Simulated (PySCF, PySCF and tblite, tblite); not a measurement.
# C₇H₁₄O: a path driven as rotation about a bond, and NMR exchange

Aim: the barrier and rate of rotation about a bond in C₇H₁₄O (`CO[C@@H]1CC[C@@H](C)C1`), and what it does to NMR lines.

Computed with tblite 0.8.0 (tight binding) and PySCF 2.14.0 (DFT, with response routines of our own); each step states its level. Atoms count from 0 throughout.

## 1. The starting structure

22 atoms, charge 0, multiplicity 1; geometry from: force field or distance geometry start.

Bonds of the start (Å): C0–H10 1.09, C0–H8 1.09, C0–H9 1.10, C0–O1 1.44, C2–C3 1.53, C2–C7 1.54, C2–H11 1.09, C3–C4 1.52, C3–H12 1.10, C3–H13 1.11, C4–C5 1.53, C4–H14 1.11, C4–H15 1.10, C5–C6 1.51, C5–C7 1.53, C5–H16 1.09, C6–H17 1.10, C6–H18 1.10, C6–H19 1.09, C7–H20 1.09, C7–H21 1.10, O1–C2 1.42.

## 2. GFN2-xTB relaxation, start minimum

What the job is given:

```
{"job": {"xc": "GFN2-xTB", "basis": "xTB", "kind": "relax"}, "charge": 0, "multiplicity": 1}
C      3.117500    -0.653900     0.026900
O      1.775100    -0.728200    -0.481600
C      0.965700     0.344100    -0.027500
C      0.486700     0.134600     1.407000
C     -1.034000     0.221700     1.384700
C     -1.386700    -0.293400    -0.016000
C     -2.799500     0.048000    -0.442200
C     -0.310900     0.376600    -0.880900
H      3.599600     0.259300    -0.327200
H      3.117100    -0.682500     1.125400
H      3.666400    -1.512700    -0.350700
H      1.492300     1.292000    -0.146700
H      0.902900     0.879300     2.102400
H      0.793600    -0.860200     1.783700
H     -1.348900     1.276400     1.502000
H     -1.503500    -0.364700     2.184000
H     -1.246000    -1.378800    -0.039600
H     -3.527200    -0.433900     0.230900
H     -2.980200     1.128200    -0.414000
H     -2.987800    -0.309900    -1.449300
H     -0.203900    -0.138300    -1.839100
H     -0.598600     1.415700    -1.087500
```

On the command line:

```console
OMP_NUM_THREADS=1 python ens_run.py task.json out
```

This one command runs the whole study; its stages follow in the order run.

The program printed:

```text
step      E/eV     max force
  0    -712.99890    1.187
  1    -713.04813    0.241
  2    -713.05543    0.187
  3    -713.06003    0.156
  4    -713.06346    0.122
  5    -713.06584    0.107
  6    -713.06742    0.105
  7    -713.06838    0.081
  8    -713.06903    0.068
  9    -713.06945    0.043
 10    -713.06974    0.032
 11    -713.06999    0.036
 12    -713.07026    0.038
 13    -713.07056    0.037
 14    -713.07085    0.030
 15    -713.07108    0.029
 16    -713.07126    0.028
 17    -713.07142    0.027
 18    -713.07157    0.024
 19    -713.07170    0.022
 20    -713.07181    0.023
 21    -713.07191    0.022
 22    -713.07200    0.021
 23    -713.07208    0.019
 24    -713.07214    0.016
 25    -713.07217    0.012
 26    -713.07220    0.013
 27    -713.07223    0.016
 28    -713.07227    0.017
 29    -713.07232    0.018
 30    -713.07237    0.019
 31    -713.07242    0.018
 32    -713.07248    0.021
 33    -713.07254    0.023
 34    -713.07261    0.019
 35    -713.07269    0.019
 36    -713.07278    0.020
 37    -713.07288    0.023
 38    -713.07298    0.021
 39    -713.07307    0.021
 40    -713.07316    0.019
 41    -713.07325    0.021
 42    -713.07336    0.023
 43    -713.07347    0.020
 44    -713.07357    0.018
 45    -713.07364    0.017
 46    -713.07370    0.017
 47    -713.07376    0.016
 48    -713.07381    0.013
 49    -713.07385    0.010
 50    -713.07387    0.009
 51    -713.07390    0.011
 52    -713.07392    0.013
 53    -713.07395    0.012
 54    -713.07398    0.010
 55    -713.07400    0.012
 56    -713.07403    0.012
 57    -713.07405    0.012
 58    -713.07408    0.015
 59    -713.07412    0.017
 60    -713.07416    0.016
 61    -713.07422    0.020
 62    -713.07428    0.016
 63    -713.07434    0.018
 64    -713.07440    0.016
 65    -713.07444    0.012
 66    -713.07448    0.012
 67    -713.07452    0.014
 68    -713.07455    0.015
 69    -713.07459    0.013
 70    -713.07461    0.012
 71    -713.07464    0.013
 72    -713.07467    0.016
 73    -713.07471    0.018
 74    -713.07475    0.016
 75    -713.07479    0.012
 76    -713.07482    0.014
 77    -713.07487    0.016
 78    -713.07491    0.015
 79    -713.07494    0.013
 80    -713.07497    0.010
 81    -713.07499    0.013
 82    -713.07502    0.012
 83    -713.07505    0.010
 84    -713.07507    0.011
 85    -713.07509    0.011
 86    -713.07511    0.010
 87    -713.07513    0.009
 88    -713.07515    0.010
 89    -713.07517    0.010
 90    -713.07519    0.012
 91    -713.07522    0.013
 92    -713.07524    0.011
 93    -713.07527    0.010
 94    -713.07529    0.014
 95    -713.07533    0.018
 96    -713.07540    0.020
 97    -713.07547    0.022
 98    -713.07554    0.023
 99    -713.07561    0.022
100    -713.07569    0.024
101    -713.07580    0.023
102    -713.07589    0.020
103    -713.07594    0.013
104    -713.07597    0.012
105    -713.07599    0.012
106    -713.07601    0.012
107    -713.07603    0.010
108    -713.07604    0.009
109    -713.07606    0.010
110    -713.07608    0.008
111    -713.07610    0.007
112    -713.07610    0.005
113    -713.07611    0.004
114    -713.07611    0.005
115    -713.07612    0.004
116    -713.07612    0.002
```

Hardware: 1 thread of Arm Neoverse N1, shared host.

Gain 0.077 eV; displacement 0.15 Å root mean square.

## 3. Relaxed scan, rotation

What the job is given:

```
{"job": {"xc": "GFN2-xTB", "basis": "xTB", "coordinate": [["t", [3, 2, 1, 0], 0.3333333333333333], ["t", [7, 2, 1, 0], 0.3333333333333333], ["t", [11, 2, 1, 0], 0.3333333333333333]], "kind": "drive"}, "charge": 0, "multiplicity": 1}
C      3.147334    -0.552209     0.038587
O      1.863497    -0.653765    -0.516397
C      0.948096     0.312857    -0.038681
C      0.485412     0.044086     1.410893
C     -1.027503     0.238407     1.386088
C     -1.431201    -0.296986     0.011449
C     -2.827814     0.121763    -0.422093
C     -0.325313     0.245579    -0.900326
H      3.577522     0.442267    -0.139736
H      3.144587    -0.742433     1.118207
H      3.758986    -1.304227    -0.456678
H      1.418507     1.306729    -0.113536
H      0.979338     0.692200     2.134075
H      0.718691    -0.993811     1.655298
H     -1.271792     1.300543     1.451680
H     -1.525361    -0.281080     2.203904
H     -1.372641    -1.389355     0.030030
H     -3.573271    -0.268179     0.267525
H     -2.912492     1.206562    -0.441469
H     -3.047717    -0.258178    -1.417077
H     -0.146004    -0.393275    -1.762612
H     -0.591271     1.241890    -1.254141
```

The program printed:

```text
point  coordinate     E/eV
  0     63.500     -713.05128
  1     78.400     -712.99436
  2     93.500     -712.93135
  3    108.800     -712.89398
  4    124.100     -712.89702
  5    139.300     -712.93186
  6    154.300     -712.97849
  7    168.900     -712.99935
```

Hardware: 1 thread of Arm Neoverse N1, shared host.

The highest point is number 3, 3.6 kcal/mol above the first.

## 4. Nudged elastic band, leg 1

The job, as its differences from that of step 3:

```diff
@@ -1,2 +1,2 @@
-{"job": {"xc": "GFN2-xTB", "basis": "xTB", "coordinate": [["t", [3, 2, 1, 0], 0.3333333333333333], ["t", [7, 2, 1, 0], 0.3333333333333333], ["t", [11, 2, 1, 0], 0.3333333333333333]], "kind": "drive"}, "charge": 0, "multiplicity": 1}
+{"job": {"xc": "GFN2-xTB", "basis": "xTB", "kind": "neb"}, "charge": 0, "multiplicity": 1}
 C      3.147334    -0.552209     0.038587
```

The program printed:

```text
image   E - E0 / eV
  0       0.0000
  1       0.0546
  2       0.1802
  3       0.1338
  4       0.0816
  5       0.0604
  6       0.0534
```

Hardware: 1 thread of Arm Neoverse N1, shared host.

The highest point is number 2, 4.2 kcal/mol above the first.

## 5. Saddle search, leg 1

What the job is given:

```
{"job": {"xc": "GFN2-xTB", "basis": "xTB", "kind": "saddle"}, "charge": 0, "multiplicity": 1}
C      3.043894    -0.616176    -0.086807
O      2.080640    -0.019339    -0.911312
C      0.915501     0.535121    -0.314290
C      0.576567     0.135770     1.128184
C     -0.937044     0.303317     1.184544
C     -1.403742    -0.316014    -0.135984
C     -2.795475     0.129691    -0.555920
C     -0.310538     0.087781    -1.139872
H      3.362336     0.043533     0.727048
H      2.692222    -1.565163     0.335773
H      3.893508    -0.820162    -0.737033
H      1.023907     1.631356    -0.352556
H      1.098309     0.747463     1.863640
H      0.828015    -0.911272     1.297290
H     -1.198103     1.362867     1.211799
H     -1.379732    -0.181832     2.055164
H     -1.406175    -1.405232    -0.023280
H     -3.529336    -0.164507     0.191026
H     -2.828780     1.211176    -0.670245
H     -3.068703    -0.327322    -1.504295
H     -0.009795    -0.750473    -1.767617
H     -0.647475     0.889416    -1.795257
```

The program printed:

```text
step      E/eV     max force
  0    -712.89593   0.0453
  1    -712.89236   0.1560
  2    -712.89540   0.0359
  3    -712.89396   0.0674
  4    -712.89230   0.1016
  5    -712.89210   0.1164
  6    -712.89320   0.0081
  7    -712.89348   0.0358
  8    -712.89338   0.0037
  9    -712.89356   0.0103
 10    -712.89371   0.0117
 11    -712.89382   0.0062
 12    -712.89387   0.0164
 13    -712.89389   0.0014
lowest wavenumbers (cm-1): -127.0 24.2 187.3 207.6 234.3 251.0
```

Hardware: 1 thread of Arm Neoverse N1, shared host.

Point group C1; 1 imaginary mode, 127i cm⁻¹, carried by O1, C0, H9, H8. Steps downhill from it reached both ends.

## 6. Shieldings, start: CAM-B3LYP/pcSseg-1

What the job is given:

```
{"job": {"kind": "nmr", "xc": "CAM-B3LYP", "basis": "pcSseg-1", "pop": false}, "charge": 0, "multiplicity": 1}
C      3.147334    -0.552209     0.038587
O      1.863497    -0.653765    -0.516397
C      0.948096     0.312857    -0.038681
C      0.485412     0.044086     1.410893
C     -1.027503     0.238407     1.386088
C     -1.431201    -0.296986     0.011449
C     -2.827814     0.121763    -0.422093
C     -0.325313     0.245579    -0.900326
H      3.577522     0.442267    -0.139736
H      3.144587    -0.742433     1.118207
H      3.758986    -1.304227    -0.456678
H      1.418507     1.306729    -0.113536
H      0.979338     0.692200     2.134075
H      0.718691    -0.993811     1.655298
H     -1.271792     1.300543     1.451680
H     -1.525361    -0.281080     2.203904
H     -1.372641    -1.389355     0.030030
H     -3.573271    -0.268179     0.267525
H     -2.912492     1.206562    -0.441469
H     -3.047717    -0.258178    -1.417077
H     -0.146004    -0.393275    -1.762612
H     -0.591271     1.241890    -1.254141
```

The program printed:

```text
coarse grid: 17368 points
cycle   1  E = -349.9997707841  dE =  1.183e+00  |g| = 6.256e-01  |ddm| = 3.977e+00
cycle   2  E = -349.9821897605  dE =  1.758e-02  |g| = 7.431e-01  |ddm| = 1.031e+00
cycle   3  E = -350.0778960793  dE = -9.571e-02  |g| = 6.951e-02  |ddm| = 5.851e-01
cycle   4  E = -350.0786141831  dE = -7.181e-04  |g| = 3.278e-02  |ddm| = 6.401e-02
cycle   5  E = -350.0788599098  dE = -2.457e-04  |g| = 4.749e-03  |ddm| = 2.935e-02
cycle   6  E = -350.0788648090  dE = -4.899e-06  |g| = 1.380e-03  |ddm| = 5.368e-03
final grid: 164872 points
cycle   7  E = -350.1593055926  dE = -4.747e-05  |g| = 5.496e-03  |ddm| = 2.187e-02
cycle   8  E = -350.1593055739  dE =  1.870e-08  |g| = 5.738e-03  |ddm| = 9.153e-03
cycle   9  E = -350.1593127857  dE = -7.212e-06  |g| = 5.922e-04  |ddm| = 4.382e-03
cycle  10  E = -350.1593128393  dE = -5.357e-08  |g| = 2.618e-04  |ddm| = 6.187e-04
cycle  11  E = -350.1593128518  dE = -1.251e-08  |g| = 4.635e-05  |ddm| = 2.386e-04
cycle  12  E = -350.1593128523  dE = -4.629e-10  |g| = 1.079e-05  |ddm| = 4.315e-05
converged SCF energy = -350.1593128523

GIAO shielding tensors (ppm)
atom      isotropic    diamagn.    paramagn.     s11        s22        s33       span
  0 C      125.901     241.596    -115.695     91.795    104.277    181.631     89.836
  1 O      280.135     399.300    -119.165    238.711    264.353    337.342     98.630
  2 C       97.694     247.271    -149.577     66.284     87.279    139.518     73.234
  3 C      147.018     250.015    -102.997    127.589    146.286    167.179     39.590
  4 C      145.649     249.041    -103.391    117.213    148.014    171.722     54.509
  5 C      147.301     247.309    -100.008    127.528    152.315    162.060     34.532
  6 C      162.965     243.224     -80.259    144.808    158.245    185.843     41.035
  7 C      137.275     247.586    -110.311    107.156    137.080    167.589     60.433
  8 H       28.713      28.483       0.230     24.953     26.234     34.952      9.999
  9 H       28.411      29.112      -0.701     24.091     26.800     34.342     10.251
 10 H       28.055      27.845       0.210     23.833     25.548     34.784     10.950
 11 H       28.028      33.536      -5.508     25.481     27.839     30.764      5.283
 12 H       29.692      31.584      -1.891     25.001     28.784     35.292     10.290
 13 H       30.236      32.692      -2.456     25.556     29.963     35.190      9.634
 14 H       30.848      32.552      -1.704     26.486     30.027     36.031      9.544
 15 H       29.946      31.111      -1.165     25.352     28.078     36.408     11.056
 16 H       29.858      33.076      -3.218     26.194     28.898     34.481      8.287
 17 H       30.518      27.953       2.565     25.857     28.035     37.661     11.804
 18 H       31.279      29.605       1.674     27.504     29.520     36.812      9.309
 19 H       30.453      28.451       2.003     25.711     28.099     37.549     11.837
 20 H       29.780      32.142      -2.362     25.420     29.298     34.622      9.202
 21 H       30.341      32.872      -2.531     25.615     30.505     34.902      9.287
```

Run time: 73 s. Hardware: 1 thread of Arm Neoverse N1, shared host; peak memory 1.1 GiB.

This run: HOMO -8.54 eV, LUMO 2.34 eV; dipole 1.17 D.

(Part 1 of 2 ends here.)
